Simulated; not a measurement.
# Zn2Cd3O5: properties of a relaxed candidate

This session takes a relaxed cell of Zn2Cd3O5 and sets out to see whether it has a gap, which orbitals make up the states near it and how charge is shared, tighten the relaxation and test it by its phonons.

Computed with an electronic-structure code (DFT PBE, scalar-relativistic, plane waves, PAW, unless a step's input says otherwise).

1 further run of the same task is left out (set aside as unsound or not needed). Runs told in other sessions of the task aren't counted.

## 1. The structure to begin with

The structure is monoclinic, space group C2 (No. 5). The conventional cell has a = 4.815 Å, b = 5.378 Å, c = 10.614 Å, α = 90.00°, β = 103.07°, γ = 90.00°. Zn (site symmetry 1) is surrounded by 4 O at 1.99 to 2.08 Å. Cd (site symmetry 2) has 5 O at 2.20 to 2.45 Å in its first shell of neighbours. Around Cd (site symmetry 1) lie 4 O at 2.20 to 2.35 Å. Around O (site symmetry 1) lie 2 Zn at 1.99 to 2.08 Å and 2 Cd at 2.20 Å. Around O (site symmetry 1) lie 1 Zn at 2.05 Å and 3 Cd at 2.27 to 2.35 Å. O (site symmetry 2) is surrounded by 2 Zn at 2.07 Å and 3 Cd at 2.25 to 2.45 Å.

As a file:

```
Zn Cd O
1.0
     2.40755   -2.68892   -0.00013
     2.40755    2.68892   -0.00013
    -2.39884    0.00000   10.33918
Zn Cd O
2 3 5
Direct
  0.50671 0.61342 0.69519
  0.38658 0.49329 0.30481
  0.94319 0.05681 0.50000
  0.14334 0.23960 0.89576
  0.76040 0.85666 0.10424
  0.24673 0.07211 0.69726
  0.73829 0.67716 0.88661
  0.32284 0.26171 0.11339
  0.92789 0.75327 0.30274
  0.52411 0.47589 0.50000
```

The cell was relaxed beforehand at this level, from a generated guess; it is a trial structure. At a tolerance of 0.05 Å it has space group C2 (No. 5); it has 13.39 Å³/atom, an uncorrected energy of -1.07 eV/atom over the elements.

## 2. Static run: bands, density of states and charges

Contents of input.yaml:

```yaml
crystal:
  lattice:
    - [2.4075504912, -2.6889231037, -0.0001267619]
    - [2.4075504912, 2.6889231037, -0.0001267619]
    - [-2.3988433727, 0.0, 10.3391759711]
  atoms:
    - { symbol: Zn, position: [0.5067098989, 0.6134171882, 0.6951881168] }
    - { symbol: Zn, position: [0.3865828118, 0.4932901011, 0.3048118832] }
    - { symbol: Cd, position: [0.9431862015, 0.0568137985, 0.5] }
    - { symbol: Cd, position: [0.1433399781, 0.2395950818, 0.8957551792] }
    - { symbol: Cd, position: [0.7604049182, 0.8566600219, 0.1042448208] }
    - { symbol: O, position: [0.2467271189, 0.0721136892, 0.6972552133] }
    - { symbol: O, position: [0.7382923523, 0.6771635161, 0.886608618] }
    - { symbol: O, position: [0.3228364839, 0.2617076477, 0.113391382] }
    - { symbol: O, position: [0.9278863108, 0.7532728811, 0.3027447867] }
    - { symbol: O, position: [0.5241095486, 0.4758904514, 0.5] }
basis:
  ecutwfc: 420
kpoints:
  mp_grid: { grid: [10, 10, 4] }
  band_path:
    path:
      - [[0.0, 0.0, 0.0], [-0.5, 0.5, 0.0], [-0.5, 0.5, 0.5], [0.0, 0.0, 0.5], [0.0, 0.0, 0.0]]
      - [[-0.5, 0.0, 0.5], [0.0, 0.0, 0.0], [-0.5, 0.0, 0.0]]
    npoints: 14
hamiltonian:
  xc: pbe
scf:
  occupations: { method: gaussian, width: 0.1 }
  n_extra_bands: 25
output:
  forces: true
  stress: true
  eigenvalues: true
  populations: true
  dos: { projected: true, de: 0.02, nscf_kmesh: { grid: [12, 12, 5] } }
  bader: true
  write_density: true
  write_potential: true
  elf: true
  volumetric_format: npy
```

Started as:

```console
$ dft run input.yaml --threads 4 --pin off --max-ram 8192MiB --backend cpu --events-out ev --progress --plain --runs-dir out
```

Output:

```text
Warning: RAYON_NUM_THREADS=4 ignored (pool sized by the plan → 4); use --threads N
scf.n_extra_bands = 25 over 57 filled bands (N_el = 114.0): the run solves 82 bands
Engine: dft, x86_64-unknown-linux-gnu
Pseudopotentials: kind: paw
Pseudopotential: Zn, paw, valence charge 12, recommended cutoff 420 eV (normal), Zn.paw
Pseudopotential: Cd, paw, valence charge 20, recommended cutoff 420 eV (normal), Cd.paw
Pseudopotential: O, paw, valence charge 6, recommended cutoff 420 eV (normal), O.paw
Functional definition: PBE
  parameter kappa = 0.804
  parameter beta = 0.06672455060314922
  exchange = pbe_x(kappa = kappa, mu = beta*pi^2/3)
  correlation = pbe_c(beta = beta)
Crystal: 10 atoms, lattice volume = 133.864 Å³
Basis set: ecut = 420 eV, 2551 PW (Γ), exchange–correlation on 50×50×144 points (8 copies of the dense FFT grid, shifted against one another)
Bands: 82, of which v1, the nominal top of the filled ones, is band 57 counted from 1 (56 counted from 0)
Symmetry: 2 space group operations
Space group: C2 (ITA 5), of the structure as read, at distance tolerance 5.1e-5 Å
k-points: 117 of 400 (time reversal used)
Non-local potential: Zn, projectors of the file, l = 0: 2, l = 1: 2, l = 2: 3, l = 3: 1
Non-local potential: Cd, projectors of the file, l = 0: 3, l = 1: 2, l = 2: 2, l = 3: 1
Non-local potential: O, projectors of the file, l = 0: 2, l = 1: 2, l = 2: 1
PAW form: soft (Blöchl's): semilocal exchange-correlation on the pseudo side does not see the compensation charge
PAW one-centre angular grid: Zn, 590 points (default); XC on 64 Gauss nodes
PAW one-centre angular grid: Cd, 590 points (default); XC on 64 Gauss nodes
PAW one-centre angular grid: O, 110 points (default); XC on 64 Gauss nodes
Initial density: superposition of atomic densities (neutral atoms: chi_scale 0, normalization atom), corrected by the library's trained network
Initial wavefunctions: pseudopotential atomic-orbital guess
Functional: x = pbe(κ = 0.804, μ = 0.2195149727645171), c = pbe(β = 0.06672455060314922)
SCF iter   1: F=—  HF=-34236.913872 eV  |F-HF|=—  |Δ(HF+E_count)|=         —  Δρ=1.82e-3  dr2=4.10e-3  ethr=1.77e-3  ⟨swp⟩=5.2  Hψ=34770  notcnv=0  defer=1075
preconditioner: auto → Resta (q_TF=auto, 2.656 Å⁻¹)  ε∞=4.4  [insulator: Δε(μ)=0.486 eV  Ē_g=16.479 eV  σ=0.100 eV  W_gap=0.97  n_scr=44 (ndim 8)  ℏωp=30.4 eV  f_vac=0.008  D(μ)=0.18/eV (n_scr^D=0)  ε∞_Penn≈4.4]
SCF iter   2: F=—  HF=-34236.915823 eV  |F-HF|=—  |Δ(HF+E_count)|=   1.95e-3  Δρ=9.78e-4  dr2=1.44e-3  ethr=3.60e-6  ⟨swp⟩=2.1  Hψ=15405  notcnv=0  defer=1296
SCF iter   3: F=—  HF=-34236.915929 eV  |F-HF|=—  |Δ(HF+E_count)|=   1.06e-4  Δρ=2.82e-4  dr2=9.08e-5  ethr=1.26e-6  ⟨swp⟩=2.0  Hψ=11363  notcnv=0  defer=1296
SCF iter   4: F=—  HF=-34236.915766 eV  |F-HF|=—  |Δ(HF+E_count)|=   1.63e-4  Δρ=1.23e-4  dr2=2.87e-5  ethr=7.96e-8  ⟨swp⟩=2.0  Hψ=11614  notcnv=0  defer=1296
SCF iter   5: F=—  HF=-34236.915762 eV  |F-HF|=—  |Δ(HF+E_count)|=   3.64e-6  Δρ=4.27e-5  dr2=5.15e-6  ethr=2.52e-8  ⟨swp⟩=2.0  Hψ=10250  notcnv=0  defer=1296
SCF iter   6: F=—  HF=-34236.915762 eV  |F-HF|=—  |Δ(HF+E_count)|=   6.99e-7  Δρ=1.83e-5  dr2=4.28e-7  ethr=4.52e-9  ⟨swp⟩=2.0  Hψ=10250  notcnv=0  defer=1296
SCF iter   7: F=-34236.915762 eV  HF=-34236.915762 eV  |F-HF|=2.31e-8  |Δ(HF+E_count)|=   2.31e-8  Δρ=5.82e-6  dr2=4.04e-8  ethr=8.77e-11  ⟨swp⟩=14.7  Hψ=71271  notcnv=0
SCF 1 converged in 7 iterations: F = -34236.915762 eV  dr2 = 4.04e-8
NSCF: frozen V_eff on 86 k-points
NSCF: frozen V_eff on 199 k-points
SCF converged after 7 iterations
Free energy (F): -34236.915762 eV
Harris-Foulkes:  -34236.915762 eV  (|F-HF|=2.31e-8)
Internal energy: -34236.914866 eV  (E = F + TS)
E sigma→0 (E₀):  -34236.915314 eV
Entropy (-TS):   -0.000895 eV (-0.090 meV/atom)
Fermi energy:    9.623838 eV
--- Per-component energies (eV) ---
  E_band       = -1145.095265
  E_kinetic    = 2644.972204
  E_local      = -13985.752041  (includes V_loc(G=0)·N_el)
  E_nonlocal   = 1585.212099
  E_hartree    = 6228.858470
  E_xc         = -1168.337002
  E_vxc        = -1233.027500  (∫ρ·V_xc dr)
  E_paw        = -16708.475879  (= ΣΔE_a)
  E_vpaw       = -2614.231479  (= ΣTr[D̂ρ^β])
  E_aug_tail   = 0.011184  (compensation charges beyond the density's cutoff)
  E_ewald      = -12833.403902
  E_smearing   = -0.000895  (= −TS)
  E_closure    = -0.000000  (closes the sum)
  Σ components = -34236.915762   (vs F -34236.915762, Δ=0.00e0)
--- Forces (eV/Å), atoms counted from 1 ---
  atom   1  Zn    -0.00044115     0.00082147    -0.00094546
  atom   2  Zn     0.00044115     0.00082147     0.00094546
  atom   3  Cd     0.00000000    -0.00217985     0.00000000
  atom   4  Cd     0.00028853    -0.00114746    -0.00014377
  atom   5  Cd    -0.00028853    -0.00114746     0.00014377
  atom   6  O      0.00047950     0.00006500    -0.00124524
  atom   7  O      0.00026300     0.00079560    -0.00013919
  atom   8  O     -0.00026300     0.00079560     0.00013919
  atom   9  O     -0.00047950     0.00006500     0.00124524
  atom  10  O      0.00000000     0.00109875     0.00000000
  max |Σ_I F_I| component: 1.19e-5 eV/Å
--- Stress (GPa, compression-positive) ---
        0.007588       0.000000       0.001215
        0.000000      -0.002386       0.000000
        0.001215       0.000000      -0.040197
  P = ⅓ Tr σ = -0.0117 GPa (-0.117 kbar)
--- Band table (eV; the first three rows and the last of 117) ---
  k-point 0: bands = ["-90.9030", "-90.9023", "-90.7370", "-52.0252", "-52.0246", "-52.0041", "-51.9990", "-51.9632", "-51.9567", "-51.8475", "-51.8416", "-51.8057", "-7.7813", "-7.4756", "-7.2378", "-6.9547", "-6.9014", "2.4943", "2.6086", "2.6772", "2.7812", "2.7839", "2.8175", "2.8375", "2.8708", "2.9994", "3.0459", "3.0647", "3.1725", "3.2084", "3.3120", "3.3383", "4.1527", "4.2550", "4.3087", "4.4188", "4.4212", "4.4436", "4.6663", "4.7818", "4.8842", "4.8937", "6.0547", "6.0845", "6.7054", "6.7368", "7.4543", "7.4869", "7.8858", "7.9665", "8.3691", "8.5640", "8.6182", "8.6553", "8.6817", "9.0122", "9.2018", "9.3811", "12.7140", "12.9501", "14.5186", "14.8988", "17.2817", "17.6188", "19.0617", "19.7745", "19.8618", "20.6911", "21.3824", "21.5787", "21.8056", "22.3535", "22.8248", "23.2321", "23.4975", "23.6682", "23.7359", "23.8895", "24.0201", "25.0404", "25.2839", "25.3466"]
  k-point 1: bands = ["-90.9030", "-90.9023", "-90.7370", "-52.0252", "-52.0246", "-52.0041", "-51.9990", "-51.9632", "-51.9567", "-51.8475", "-51.8416", "-51.8057", "-7.7558", "-7.5429", "-7.1704", "-6.9871", "-6.8943", "2.5005", "2.5994", "2.6782", "2.7571", "2.7937", "2.8266", "2.8319", "2.9142", "3.0028", "3.0469", "3.0671", "3.1558", "3.2202", "3.2891", "3.3109", "4.0936", "4.2285", "4.3146", "4.4106", "4.4351", "4.5133", "4.6791", "4.7736", "4.8729", "4.9434", "5.9524", "6.2160", "6.5331", "7.0286", "7.3722", "7.5342", "7.9300", "8.0056", "8.1257", "8.3245", "8.3837", "8.7136", "8.7696", "9.0305", "9.1795", "9.9870", "11.8800", "13.6795", "14.3690", "14.8746", "17.2109", "17.7732", "19.2095", "19.4705", "19.9895", "21.0804", "21.3507", "21.6819", "21.8331", "22.3163", "22.4288", "22.8878", "23.1458", "23.3710", "23.8771", "24.0945", "24.4334", "24.5854", "25.1193", "25.3779"]
  k-point 2: bands = ["-90.9030", "-90.9023", "-90.7370", "-52.0252", "-52.0246", "-52.0041", "-51.9990", "-51.9632", "-51.9567", "-51.8475", "-51.8416", "-51.8057", "-7.7117", "-7.6167", "-7.0780", "-7.0539", "-6.8899", "2.5077", "2.5936", "2.6592", "2.7778", "2.8041", "2.8156", "2.8273", "2.9496", "3.0034", "3.0534", "3.0715", "3.1444", "3.2316", "3.2632", "3.2726", "4.0440", "4.2303", "4.3212", "4.4119", "4.4300", "4.5399", "4.6946", "4.7849", "4.8793", "4.9676", "5.9145", "6.3016", "6.4489", "7.3270", "7.4230", "7.5432", "7.5660", "8.0031", "8.1096", "8.2194", "8.2580", "8.7435", "8.8174", "9.0741", "9.1383", "10.8353", "10.9933", "14.0274", "14.5099", "14.5825", "17.1657", "17.9236", "19.1859", "19.3570", "20.6725", "20.7651", "21.4384", "21.4456", "21.7723", "22.3702", "22.5214", "22.6758", "23.0472", "23.1143", "23.8775", "24.0186", "24.3749", "24.4218", "25.2133", "25.3168"]
  k-point 116: bands = ["-90.9027", "-90.9023", "-90.7369", "-52.0291", "-52.0251", "-52.0070", "-52.0005", "-51.9616", "-51.9580", "-51.8495", "-51.8443", "-51.8054", "-7.2088", "-7.1761", "-7.0396", "-7.0054", "-6.9645", "2.4719", "2.4957", "2.5057", "2.7325", "2.8913", "2.9221", "3.0892", "3.2150", "3.2765", "3.3163", "3.3394", "3.3454", "3.4011", "3.4677", "3.5416", "4.1807", "4.3752", "4.4946", "4.5252", "4.5695", "4.6579", "4.7993", "4.8177", "4.8604", "4.8871", "5.2671", "5.5014", "5.8142", "6.2189", "6.4990", "6.8392", "6.9024", "7.3837", "7.4512", "7.8147", "7.8714", "8.0124", "8.2718", "8.6728", "8.6961", "13.4589", "14.0768", "14.4656", "15.4372", "15.5532", "16.7607", "17.3597", "17.6618", "17.7331", "18.1046", "18.3063", "18.6292", "19.3845", "20.1503", "20.4287", "21.6297", "21.8859", "22.4738", "23.3603", "23.8722", "25.5967", "25.7388", "26.1175", "27.4185", "28.7192"]
--- Löwdin populations: 10 sites ---
  site symbol       q [e]
     0     Zn     10.6184
     1     Zn     10.6184
     2     Cd     18.6318
     3     Cd     18.6443
     4     Cd     18.6443
     5      O      7.1973
     6      O      7.1780
     7      O      7.1780
     8      O      7.1973
     9      O      7.1866
  spilling = 0.007943 (of n_electrons = 114.000000)
--- Bader charges: 10 sites ---
  site symbol  charge [e]  shift [e]
     0     Zn      1.1988     0.0080
     1     Zn      1.1988     0.0080
     2     Cd      1.1647     0.0019
     3     Cd      1.1561     0.0021
     4     Cd      1.1561     0.0021
     5      O     -1.1746     0.0037
     6      O     -1.1704     0.0002
     7      O     -1.1704     0.0002
     8      O     -1.1746     0.0037
     9      O     -1.1845     0.0022
  estimated error of the sums over rays = 3.3e-4 e
```

It took 3.5 min on 4 threads of Intel Xeon at 2.50GHz (Skylake/Cascade Lake), shared host; peak memory 1.7 GiB.

Site by site:

```csv
atom,Löwdin electrons,Bader charge (e),Bader volume (Å³)
Zn1,10.62,+1.20,11.2
Zn2,10.62,+1.20,11.2
Cd3,18.63,+1.16,15.4
Cd4,18.64,+1.16,15.6
Cd5,18.64,+1.16,15.6
O6,7.20,-1.17,13.0
O7,7.18,-1.17,12.9
O8,7.18,-1.17,12.9
O9,7.20,-1.17,13.0
O10,7.19,-1.18,12.8
```

The Löwdin counts miss 0.91 of the 114 electrons, which the atomic orbitals do not span, so they are no charges.

bands.tsv at the labelled points (eV, zero at the Fermi level; the bands nearest the Fermi level):

| point | band 54 | band 55 | band 56 | band 57 | band 58 | band 59 | band 60 | band 61 |
| --- | --- | --- | --- | --- | --- | --- | --- | --- |
| Γ | -0.97 | -0.94 | -0.61 | -0.42 | -0.24 | 3.09 | 3.33 | 4.89 |
| Y | -1.78 | -1.19 | -0.88 | -0.87 | 3.75 | 4.49 | 4.71 | 5.84 |
| M | -1.61 | -1.35 | -0.95 | -0.93 | 3.83 | 4.45 | 4.84 | 5.81 |
| A | -0.88 | -0.81 | -0.55 | -0.49 | 1.21 | 1.37 | 4.40 | 4.89 |
| Γ | -0.97 | -0.94 | -0.61 | -0.42 | -0.24 | 3.09 | 3.33 | 4.89 |
| L2 | -0.85 | -0.53 | -0.38 | -0.15 | 4.27 | 4.31 | 4.50 | 4.67 |
| Γ | -0.97 | -0.94 | -0.61 | -0.42 | -0.24 | 3.09 | 3.33 | 4.89 |
| V2 | -0.73 | -0.56 | -0.41 | -0.13 | 4.23 | 4.35 | 4.53 | 4.68 |

States per cell in windows of 1 eV, from dos.tsv and pdos.tsv (zero at the Fermi level):

| from | to | total | Zn 3d | Cd 5s | Cd 4d | O 2p |
| --- | --- | --- | --- | --- | --- | --- |
| -7 | -6 | 22.75 | 0.51 | 0.09 | 20.57 | 1.38 |
| -6 | -5 | 11.98 | 8.97 | 0.18 | 0.91 | 1.74 |
| -5 | -4 | 9.04 | 7.33 | 0.07 | 0.51 | 0.86 |
| -4 | -3 | 7.29 | 1.36 | 0.80 | 0.53 | 3.94 |
| -3 | -2 | 5.68 | 0.53 | 0.26 | 0.29 | 4.13 |
| -2 | -1 | 8.58 | 0.48 | 0.10 | 0.46 | 7.18 |
| -1 | 0 | 7.44 | 0.52 | 0.04 | 0.45 | 6.23 |
| 0 | 1 | 0.09 | 0.00 | 0.03 | 0.00 | 0.03 |
| 1 | 2 | 0.33 | 0.00 | 0.11 | 0.00 | 0.12 |
| 2 | 3 | 0.76 | 0.00 | 0.26 | 0.00 | 0.26 |
| 3 | 4 | 1.60 | 0.01 | 0.57 | 0.01 | 0.43 |
| 4 | 5 | 2.85 | 0.01 | 1.03 | 0.01 | 0.57 |
| 5 | 6 | 3.62 | 0.01 | 1.27 | 0.01 | 0.65 |

A further 41 or so states lie below the table's range.

Axes a, b and c in the maps are those of this run's conventional cell (a, b, c = 4.815, 5.378, 10.614 Å).

Density in a lattice plane of the grid's cell (edges 4.82 and 10.61 Å, at 0.048 of the third edge), which holds Zn and Cd.

Ten even steps from ' ' (0.07 e/Å³) to '@' (25.79 e/Å³):
```
    ::..            
  ==@@--      ..    
  ::--              
                    
                    
          ++@@      
          ....      
                    
--..                
@@--      ..      --
--                ..
                    
        ....        
        @@++        
                    
                    
                --::
      ..      --@@==
              ..::  
                    
```
Columns run along the first of these edges and rows up along the second, over one cell in 10 and 20 even steps from the bottom left corner. Atoms in the plane (fractional): Zn at (0.56, 0.70), Zn at (0.44, 0.30), Cd at (0.00, 0.50), Cd at (0.19, 0.90), Cd at (0.81, 0.10).

ELF in the same plane.

Ten even steps from '0' (0.00) to '9' (0.90):
```
1454215773
2696228894
2564138882
1211012320
2564110110
5884100110
4662100101
1111122101
6521788414
9623979326
6414887125
1101221111
4101001266
5011001488
2011011465
1023210112
2288831465
2498822696
1377512454
0111101111
```
Columns run along the first of these edges and rows up along the second, over one cell in 10 and 20 even steps from the bottom left corner. Atoms in the plane (fractional): Zn at (0.56, 0.70), Zn at (0.44, 0.30), Cd at (0.00, 0.50), Cd at (0.19, 0.90), Cd at (0.81, 0.10).

Both are smooth fields of the valence electrons: close to the nuclei they are not physical.

The highest ELF values outside the cores: 0.84 in the shell around O, 0.6 Å from O.

(Continued in part 2 of 3.)
